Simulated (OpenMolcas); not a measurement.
# Au⁴⁺ among point charges: CASSCF and CASPT2 levels and susceptibility

Aim: the splitting of the states of Au⁴⁺ in the field of 3 point charges, its lowest levels with spin-orbit coupling and its magnetic susceptibility.

The numbers are computed with OpenMolcas 26.06 (state-averaged CASSCF and CASPT2, spin-orbit coupling by RASSI with atomic mean-field integrals), except any that are marked as measured or tabulated.

## 1. The system

- Species: Au⁴⁺ (gold, Z = 79, 75 electrons)
- Basis: ANO-RCC-VDZP [7s6p4d2f], 59 functions
- Scalar Hamiltonian: DKH2, point nucleus
- Inactive shells: 1s 2s 2p 3s 3p 3d 4s 4p 4d 4f 5s 5p
- Active space: 7 electrons in 5 orbitals (5d)
- Some configurations of this space: 5d7
- Orbitals: optimised for each spin and parity, averaged over all roots

Outer shells as boxes (Hund's rule):

5d7
```
5d [↑↓][↑↓][↑ ][↑ ][↑ ]
```

The ion sits among 3 point charges of -2.5 e arranged as a planar triangle (D3h), 1.83 Å from the ion.

The work runs as a chain of OpenMolcas steps in one folder; each step below is one input file. Labels, J, g values, rates, χT and fits are worked out afterwards by a script from the matrices that RASSI stores.

## 2. Basis and integrals

a.inp reads:

```
&GATEWAY
Coord
1

Au 0.0 0.0 0.0
Basis=ANO-RCC-VDZP
Group=NoSym
NoMove
AngMom=0.0 0.0 0.0
AMFI
XField
3 Angstrom 0
1.830000 0.000000 0.000000 -2.500000
-0.915000 1.584826 0.000000 -2.500000
-0.915000 -1.584826 0.000000 -2.500000
&SEWARD
```

Command:

```
$ OMP_NUM_THREADS=1 MOLCAS_MEM=1689 MOLCAS_PROJECT=a pymolcas a.inp > a.log
```

What it wrote:

```text
Basis set label: AU.ANO-RCC...7S6P4D2F.

      Electronic valence basis set:
      ------------------
      Associated Effective Charge  79.000000 au
      Associated Actual Charge     79.000000 au
      Nuclear Model: Point charge

      Shell  nPrim  nBasis  Cartesian Spherical Contaminant
         s      24       7        X
         p      21       6        X
         d      15       4                 X
         f      11       2                 X
                  Relativistic Douglas-Kroll-Hess integrals:
                    - DKH order of Hamiltonian: 2
                    - DKH order of Properties : 0
                  Atomic mean-field integrals
```

## 3. CASSCF: quartets, 10 roots

a.inp reads:

```
&RASSCF
FileOrb=start.orb
Symmetry=1
Spin=4
nActEl=7 0 0
Inactive=34
Ras2=5
CIRoot=10 10 1
SDav=10
CIMx=300
Iter=120 100
PrWF=0.3
OrbListing=Nothing
MaxOrb=0
>>> COPY $Project.JobIph JOB001
```

start.orb holds the contracted functions of the basis, ordered by shell, or the orbitals of the step before.

What it wrote (excerpt; [...] marks lines left out):

```text
[...]
      Number of active orbitals                  5
[...]
      Spin quantum number                      1.5
[...]
      Active orbitals                            5
[...]
      Number of CSFs                            10
      Number of root(s) required                10
[...]
      Convergence after  9 iterations
[...]
      Natural orbitals and occupation numbers for root  1
      sym 1:   1.038764   1.961236   1.038764   1.000000   1.961236
      Natural orbitals and occupation numbers for root  2
      sym 1:   1.038764   1.961236   1.961236   1.000000   1.038764
      Natural orbitals and occupation numbers for root  3
      sym 1:   1.014898   1.985102   1.014898   1.000000   1.985102
::    RASSCF root number  1 Total energy: -18998.63851705
::    RASSCF root number  2 Total energy: -18998.63851705
::    RASSCF root number  3 Total energy: -18998.63157170
[...]
::    RASSCF root number  7 Total energy: -18998.55646756
::    RASSCF root number  8 Total energy: -18998.52133746
::    RASSCF root number  9 Total energy: -18998.52133745
::    RASSCF root number 10 Total energy: -18998.41553310
```

## 4. Reference wave functions, doublets, 40 roots

a.inp reads:

```
&RASSCF
FileOrb=start.orb
Symmetry=1
Spin=2
nActEl=7 0 0
Inactive=34
Ras2=5
CIRoot=40 40 1
SDav=40
CIMx=300
Iter=120 100
PrWF=0.3
OrbListing=Nothing
MaxOrb=0
>>> COPY $Project.JobIph JOB002
```

What it wrote (excerpt; [...] marks lines left out):

```text
[...]
      Number of active orbitals                  5
[...]
      Spin quantum number                      0.5
[...]
      Active orbitals                            5
[...]
      Number of CSFs                            40
      Number of root(s) required                40
[...]
      Convergence after  7 iterations
[...]
      Natural orbitals and occupation numbers for root  1
      sym 1:   0.200381   1.883987   1.075569   1.958658   1.881405
      Natural orbitals and occupation numbers for root  2
      sym 1:   1.075645   1.881405   0.200343   1.958620   1.883988
      Natural orbitals and occupation numbers for root  3
      sym 1:   0.990677   1.499976   1.009340   1.999992   1.500015
::    RASSCF root number  1 Total energy: -18998.58503147
::    RASSCF root number  2 Total energy: -18998.58503146
::    RASSCF root number  3 Total energy: -18998.57376090
[...]
::    RASSCF root number 27 Total energy: -18998.45490670
::    RASSCF root number 28 Total energy: -18998.45490669
::    RASSCF root number 29 Total energy: -18998.43023991
::    RASSCF root number 30 Total energy: -18998.42935826
```

## 5. RASSI: spin-orbit coupling between the states

a.inp reads:

```
&RASSI
NrOfJobIphs=2 10 40
1 2 3 4 5 6 7 8 9 10
1 2 3 4 5 6 7 8 9 10 11 12 13 14 15 16 17 18 19 20 21 22 23 24 25 26 27
28 29 30 31 32 33 34 35 36 37 38 39 40
IphNames
JOB001
JOB002
EJob
SpinOrbit
DIPRint=1.0
SOCoupling=1000.0
Subsets=2
Property=9
'ANGMOM' 1 'ANGMOM' 2 'ANGMOM' 3 'MLTPL  1' 1 'MLTPL  1' 2 'MLTPL  1' 3
'AMFI' 1 'AMFI' 2 'AMFI' 3
SOProperty=3
'ANGMOM' 1 'ANGMOM' 2 'ANGMOM' 3
```

Command:

```
$ OMP_NUM_THREADS=1 MOLCAS_MEM=1689 MOLCAS_PROJECT=a pymolcas a.inp > a.log
```

What it wrote:

```text
SPIN-FREE ENERGIES:
  (Shifted by EMIN (a.u.) =     -18998.6385170471)

 SF State       Relative EMIN(au)   Rel lowest level(eV)    D:o, cm**(-1)      L_eff

     1             0.0000000000        0.0000000000              0.0000         2.5
     2             0.0000000000        0.0000000000              0.0000         2.5
     3             0.0069453507        0.1889926192           1524.3283         2.8
    11             0.0534855766        1.4554166823          11738.7272         3.3
    12             0.0534855913        1.4554170841          11738.7304         3.3
     4             0.0559372466        1.5221300229          12276.8066         3.0
     5             0.0559372633        1.5221304779          12276.8102         3.0
    13             0.0647561512        1.7621046408          14212.3324         5.0
    14             0.0647561512        1.7621046408          14212.3324         5.0
    15             0.0750245047        2.0415207758          16465.9755         4.4
    16             0.0750245047        2.0415207758          16465.9755         4.4
    17             0.0773785163        2.1055766955          16982.6214         4.1
    18             0.0777816254        2.1165458516          17071.0936         4.1
     6             0.0817974159        2.2258210788          17952.4577         3.0
     7             0.0820494827        2.2326801656          18007.7800         3.0
    19             0.0825956648        2.2475425384          18127.6531         2.1
    20             0.0825956648        2.2475425384          18127.6531         2.1
    21             0.0918333997        2.4989141091          20155.1015         2.0
    22             0.1003940405        2.7318610134          22033.9450         2.9
    23             0.1033730162        2.8129230707          22687.7546         3.8
    24             0.1033730171        2.8129230947          22687.7548         3.8
     8             0.1171795891        3.1886190602          25717.9471         1.8
     9             0.1171795930        3.1886191647          25717.9480         1.8
    25             0.1384091543        3.7663049572          30377.2981         4.6
    26             0.1384091543        3.7663049572          30377.2981         4.6
    27             0.1430429687        3.8923974701          31394.3028         3.3
    28             0.1430429770        3.8923976957          31394.3046         3.3
    29             0.1503835595        4.0921451239          33005.3763         3.2
    30             0.1625408083        4.4229607153          35673.5840         4.0
    31             0.1645961165        4.4788885015          36124.6720         4.4
    32             0.1650381259        4.4909161898          36221.6818         4.4
    33             0.1736714828        4.7258417978          38116.4847         3.7
    34             0.1736714858        4.7258418801          38116.4853         3.7
    35             0.1818482444        4.9483428168          39911.0764         2.4
    36             0.1818482471        4.9483428899          39911.0770         2.4
    37             0.1836103458        4.9962920388          40297.8130         4.5
    38             0.1836103560        4.9962923170          40297.8152         4.5
    39             0.2082771373        5.6675096306          45711.5479         3.5
    40             0.2091587867        5.6915005314          45905.0476         3.5
    10             0.2229839485        6.0677023495          48939.3199         1.3
Eigenvalues of complex Hamiltonian:
   -----------------------------------
  (Shifted by EMIN (a.u.) =     -18998.6385170471)

 SO State       Relative EMIN(au)   Rel lowest level(eV)    D:o, cm**(-1)     J-value

     1            -0.0507679864        0.0000000000              0.0000         3.5
     2            -0.0507679864        0.0000000000              0.0000         3.5
     3            -0.0489090730        0.0505836110            407.9843         4.1
     4            -0.0489090730        0.0505836110            407.9843         4.1
     5            -0.0375785960        0.3589015958           2894.7366         3.3
     6            -0.0375785960        0.3589015958           2894.7366         3.3
     7            -0.0115862737        1.0661887174           8599.3919         2.5
     8            -0.0115862737        1.0661887174           8599.3919         2.5
     9            -0.0091530320        1.1324005963           9133.4268         2.6
    10            -0.0091530320        1.1324005963           9133.4268         2.6
    11            -0.0073488865        1.1814938972           9529.3909         3.0
    12            -0.0073488865        1.1814938972           9529.3909         3.0
    13             0.0006595973        1.3994158423          11287.0500         1.8
    14             0.0006595973        1.3994158423          11287.0500         1.8
    15             0.0136207079        1.7521056302          14131.6849         1.9
    16             0.0136207079        1.7521056302          14131.6849         1.9
    17             0.0249089744        2.0592750103          16609.1731         2.7
    18             0.0249089744        2.0592750103          16609.1731         2.7
    19             0.0329104158        2.2770053233          18365.2865         2.8
    20             0.0329104158        2.2770053233          18365.2865         2.8
    21             0.0362817220        2.3687432382          19105.2027         3.0
    22             0.0362817220        2.3687432382          19105.2027         3.0
    23             0.0507012793        2.7611193817          22269.9297         1.9
    24             0.0507012793        2.7611193817          22269.9297         1.9
    25             0.0530333154        2.8245773151          22781.7524         2.3
    26             0.0530333154        2.8245773151          22781.7524         2.3
    27             0.0535486830        2.8386011818          22894.8626         2.6
    28             0.0535486830        2.8386011818          22894.8626         2.6
    29             0.0560703906        2.9072203417          23448.3134         3.3
    30             0.0560703906        2.9072203417          23448.3134         3.3
    31             0.0589355030        2.9851840233          24077.1329         2.0
    32             0.0589355030        2.9851840233          24077.1329         2.0
    33             0.0632379684        3.1022600699          25021.4149         2.1
    34             0.0632379684        3.1022600699          25021.4149         2.1
    35             0.0736215421        3.3848115057          27300.3459         2.6
    36             0.0736215421        3.3848115057          27300.3459         2.6
    37             0.0738200094        3.3902120746          27343.9044         1.7
    38             0.0738200094        3.3902120746          27343.9044         1.7
    39             0.0751869283        3.4274078319          27643.9085         3.8
    40             0.0751869283        3.4274078319          27643.9085         3.8
    41             0.0879761308        3.7754197611          30450.8140         2.3
Weights of the five most important spin-orbit-free states for each spin-orbit state.

 SO State  Total energy (au)           Spin-free states, spin, and weights
 -------------------------------------------------------------------------------------------------------
    1        -0.050768       2 1.5  0.3095    1 1.5  0.3095    3 1.5  0.1052   19 0.5  0.0548   20 0.5  0.0548
    2        -0.050768       2 1.5  0.3095    1 1.5  0.3095    3 1.5  0.1052   19 0.5  0.0548   20 0.5  0.0548
    3        -0.048909       3 1.5  0.4452    1 1.5  0.2014    2 1.5  0.2014   22 0.5  0.0616   24 0.5  0.0267
    4        -0.048909       3 1.5  0.4452    1 1.5  0.2014    2 1.5  0.2014   22 0.5  0.0616   24 0.5  0.0267
    5        -0.037579       1 1.5  0.3535    2 1.5  0.3535    4 1.5  0.0706    5 1.5  0.0706   11 0.5  0.0342
    6        -0.037579       1 1.5  0.3535    2 1.5  0.3535    4 1.5  0.0706    5 1.5  0.0706   11 0.5  0.0342
    7        -0.011586       3 1.5  0.5848   19 0.5  0.1258   20 0.5  0.1258   11 0.5  0.0284   12 0.5  0.0284
    8        -0.011586       3 1.5  0.5848   19 0.5  0.1258   20 0.5  0.1258   11 0.5  0.0284   12 0.5  0.0284
    9        -0.009153       1 1.5  0.3860    2 1.5  0.3860   21 0.5  0.1019    3 1.5  0.0444   29 0.5  0.0180
   10        -0.009153       1 1.5  0.3860    2 1.5  0.3860   21 0.5  0.1019    3 1.5  0.0444   29 0.5  0.0180
   11        -0.007349       4 1.5  0.2834    5 1.5  0.2834   17 0.5  0.0875   18 0.5  0.0853    6 1.5  0.0647
   12        -0.007349       4 1.5  0.2834    5 1.5  0.2834   17 0.5  0.0875   18 0.5  0.0853    6 1.5  0.0647
```

Time for these steps: 9.6 s (1 thread of Arm Neoverse V2, shared host).

Spin-free states, with their symmetry labels:

```csv
state,degeneracy,E (cm-1),free-ion L (%)
4E,2,0,F (68)
4A2,1,1524,F (88)
2E,2,11739,F (33)
4E,2,12277,F (100)
2E,2,14212,H (100)
2E,2,16466,G (62)
2A2,1,16983,G (55)
2A1,1,17071,G (54)
4A1,1,17952,F (100)
4A2,1,18008,F (100)
2E,2,18128,D (48)
2A2,1,20155,P (74)
2A1,1,22034,D (61)
2E,2,22688,G (57)
4E,2,25718,P (68)
2E,2,30377,H (62)
2E,2,31394,G (56)
2A1,1,33005,G (55)
2A2,1,35674,H (59)
2A1,1,36125,H (51)
2A2,1,36222,H (52)
2E,2,38116,H (34)
2E,2,39911,D (53)
2E,2,40298,H (77)
```

With spin-orbit coupling:

| E (cm-1) | Degeneracy | Label | 2S+1 | g |
| --- | --- | --- | --- | --- |
| 0.0 | 2 | E3/2 | 4 | 0.00 0.00 3.95 |
| 408.0 | 2 | E1/2 | 4 | 1.27 5.95 5.95 |
| 2895 | 2 | E1/2 | 4 | 0.01 0.01 7.33 |
| 8599 | 2 | E3/2 | 4 | 0.00 0.00 4.99 |
| 9133 | 2 | E1/2 | 4 | 2.60 3.25 3.25 |
| 9529 | 2 | E1/2 | 4 | 0.00 0.00 8.92 |
| 11287 | 2 | E3/2 | 4 | 0.00 0.00 10.72 |
| 14132 | 2 | E1/2 | 4 | 0.82 0.82 1.46 |
| 16609 | 2 | E1/2 | 4 | 0.01 0.01 5.89 |
| 18365 | 2 | E3/2 | 2 | 0.00 0.00 2.73 |
| 19105 | 2 | E3/2 | 4 | 0.00 0.00 2.66 |
| 22270 | 2 | E1/2 | 2 | 0.00 0.00 11.92 |
| 22782 | 2 | E1/2 | 2 | 0.24 0.24 7.66 |
| 22895 | 2 | E1/2 | 4 | 0.68 1.45 1.45 |
| 23448 | 2 | E1/2 | 2 | 0.22 0.22 5.13 |
| 24077 | 2 | E3/2 | 2 | 0.00 0.00 9.72 |
| 25021 | 2 | E1/2 | 2 | 1.41 1.41 1.78 |
| 27300 | 2 | E1/2 | 4 | 0.29 0.29 7.56 |
| 27344 | 2 | E1/2 | 4 | 0.32 0.32 5.56 |
| 27644 | 2 | E1/2 | 2 | 0.39 2.53 2.53 |
| 30451 | 2 | E3/2 | 4 | 0.00 0.00 2.82 |
| 31755 | 2 | E1/2 | 4 | 0.01 0.01 6.10 |
| 31921 | 2 | E1/2 | 4 | 0.34 0.34 1.33 |
| 32330 | 2 | E3/2 | 2 | 0.00 0.00 2.85 |

The table of states holds 24 of 33 computed; the rest, higher up, is left out. Labels of spin-orbit levels are those of the rotation subgroup (D3 for D3h). Principal g values are given for doublets only; a zero marks a field direction without first-order Zeeman splitting.

Powder χT (cm³ K/mol): 0.50 at 2 K, 0.52 at 5 K, 0.56 at 10 K, 0.63 at 20 K, 0.85 at 50 K, 1.20 at 100 K, 1.55 at 150 K, 1.87 at 200 K, 2.13 at 250 K, 2.35 at 300 K.

Orbitals of the lowest block (energies include the constant potential of the surroundings):

```csv
shell,space,energy (hartree),mean occupation,⟨r²⟩ (bohr²)
1s,inactive,-2975.7576,2.000,0.000362
2s,inactive,-530.8774,2.000,0.00591
2p,inactive,-461.3911,6.000,0.00497
3s,inactive,-127.6774,2.000,0.0385
3p,inactive,-107.0474,6.000,0.0394
3d,inactive,-83.8331,10.000,0.0330
4s,inactive,-28.9035,2.000,0.187
4p,inactive,-21.9809,6.000,0.212
4d,inactive,-13.2653,10.000,0.242
4f,inactive,-3.6053,14.000,0.295
5s,inactive,-4.4563,2.000,0.985
5p,inactive,-2.4817,6.000,1.26
5d,RAS2,,7.000,2.30
```

## 6. CASPT2: IPEA 0.25, imaginary shift 0.1 (closed shells correlated: 4f 5s 5p)

a.inp reads:

```
>>> COPY JOB001 $Project.JobIph
&CASPT2
Multistate=10 1 2 3 4 5 6 7 8 9 10
NoMult
Frozen=23
IPEA=0.25
Imaginary=0.1
MaxIter=60
WThr=0.0 0.3 0.05
PrWF=0.5
NoMix
>>> COPY JOB002 $Project.JobIph
&CASPT2
Multistate=40 1 2 3 4 5 6 7 8 9 10 11 12 13 14 15 16 17 18 19 20 21 22
23 24 25 26 27 28 29 30 31 32 33 34 35 36 37 38 39 40
NoMult
Frozen=23
IPEA=0.25
Imaginary=0.1
MaxIter=60
WThr=0.0 0.3 0.05
PrWF=0.5
NoMix
```

What it wrote (excerpt; [...] marks lines left out):

```text
[...]
      Active orbitals                            5
[...]
      E2 (Variational):          -0.2589653784
      Total energy:          -18998.8974824255
[...]
::    CASPT2 Root  1     Total energy: -18998.89748243
::    CASPT2 Root  2     Total energy: -18998.89748101
[...]
::    CASPT2 Root 27     Total energy: -18998.71367826
::    CASPT2 Root 28     Total energy: -18998.71372235
::    CASPT2 Root 29     Total energy: -18998.69476155
::    CASPT2 Root 30     Total energy: -18998.69408751
```

This run: 9.3 s of run time, 1 thread of Arm Neoverse V2, shared host.

SS-CASPT2: lowest energy less the reference's lowest, -0.2590 hartree; reference weights 0.946 to 0.953.

Spin-free states, with their symmetry labels:

```csv
state,degeneracy,E (cm-1),free-ion L (%)
4E,2,0,F (68)
4A2,1,2572,F (88)
2E,2,10118,F (33)
4E,2,13216,F (100)
2E,2,13685,H (100)
2E,2,15775,D (48)
2A2,1,16017,G (55)
2A1,1,16073,G (54)
2E,2,16759,G (62)
2A2,1,18760,P (74)
4A1,1,19127,F (100)
4A2,1,19164,F (100)
2A1,1,20843,D (61)
2E,2,21408,G (57)
4E,2,25632,P (68)
2E,2,30069,H (62)
2E,2,30403,G (56)
2A1,1,31930,G (55)
2A2,1,34544,H (59)
2A1,1,36102,H (51)
2A2,1,36164,H (52)
2E,2,37446,H (34)
2E,2,38811,D (53)
2E,2,40335,H (77)
```

With spin-orbit coupling:

| E (cm-1) | Degeneracy | Label | 2S+1 | g |
| --- | --- | --- | --- | --- |
| 0 | 2 | E3/2 | 4 | 0.00 0.00 3.86 |
| 1070 | 2 | E1/2 | 4 | 1.20 5.83 5.83 |
| 3240 | 2 | E1/2 | 4 | 0.01 0.01 7.32 |
| 8870 | 2 | E3/2 | 4 | 0.00 0.00 4.90 |
| 9330 | 2 | E1/2 | 4 | 2.72 2.96 2.96 |
| 10440 | 2 | E1/2 | 4 | 0.00 0.00 8.84 |
| 12250 | 2 | E3/2 | 2 | 0.00 0.00 10.59 |
| 14430 | 2 | E1/2 | 4 | 0.50 0.50 1.35 |
| 17110 | 2 | E1/2 | 4 | 0.01 0.01 5.76 |
| 17640 | 2 | E3/2 | 2 | 0.00 0.00 2.41 |
| 19670 | 2 | E3/2 | 4 | 0.00 0.00 3.25 |
| 22150 | 2 | E1/2 | 2 | 0.00 0.00 11.92 |
| 23000 | 2 | E1/2 | 4 | 0.41 1.77 1.77 |
| 23200 | 2 | E1/2 | 2 | 0.43 0.43 5.28 |
| 23750 | 2 | E1/2 | 2 | 0.44 0.44 7.60 |
| 24710 | 2 | E3/2 | 2 | 0.00 0.00 9.77 |
| 24790 | 2 | E1/2 | 2 | 1.51 1.51 1.83 |
| 27030 | 2 | E1/2 | 2 | 0.40 2.54 2.54 |
| 27400 | 2 | E1/2 | 4 | 0.00 0.00 5.88 |
| 28260 | 2 | E1/2 | 4 | 0.00 0.00 7.78 |
| 30210 | 2 | E3/2 | 4 | 0.00 0.00 3.30 |
| 32150 | 2 | E1/2 | 4 | 0.02 0.02 1.03 |
| 32510 | 2 | E3/2 | 2 | 0.00 0.00 2.47 |
| 32570 | 2 | E1/2 | 4 | 0.00 0.00 5.88 |

Powder χT (cm³ K/mol): 0.47 at 2 K, 0.48 at 5 K, 0.49 at 10 K, 0.52 at 20 K, 0.61 at 50 K, 0.75 at 100 K, 0.89 at 150 K, 1.04 at 200 K, 1.18 at 250 K, 1.32 at 300 K.

## 7. The methods side by side

A. CASSCF
B. SS-CASPT2, IPEA 0.25, imaginary shift 0.1 (closed shells correlated: 4f 5s 5p)

```csv
method,ground state,first state of that spin (cm-1),first gap with spin-orbit (cm-1),χT at 300 K
A,4E,4A2 1524,408.0,2.35
B,4E,4A2 2572,1070.5,1.32
```

## 8. What came out

| quantity | value |
| --- | --- |
| method | SS-CASPT2, IPEA 0.25, imaginary shift 0.1 (closed shells correlated: 4f 5s 5p) |
| spin-free ground state | 4E, 2-fold in its orbital part |
| first state of the same spin within the active space | 4A2 at 2570 cm⁻¹ |
| lowest level | 2-fold E3/2, g = 0.00, 0.00, 3.86 |
| next level | 1070.5 cm⁻¹ |
| χT at 300 K | 1.32 cm³ K/mol |
| effective moment at 300 K | 3.25 μB |

Cost by method:

```csv
method,time of its own steps,time with the reference
A. CASSCF,9.6 s,9.6 s
"B. SS-CASPT2, IPEA 0.25, imaginary shift 0.1, +4f 5s 5p",9.3 s,19 s
```

Times are of one thread on a shared host.

The spin-free ground state (4E) comes to 68 % from free-ion F terms and keeps the highest spin of the shell. χT at 300 K is 1.32, against 1.88 cm³ K/mol for the spin alone, so spin-orbit coupling lowers it. An active space of the d shell alone favours high spin; real ions in strong fields can be low spin. CASPT2 does not keep the components of a term degenerate, and the means are used. The field of point charges can differ much from that of real complexes. With metal d orbitals alone active, the gaps between spin states are rough; where two lie within a few thousand cm-1, their order is open. This is an electrostatic model: the charges have no orbitals.
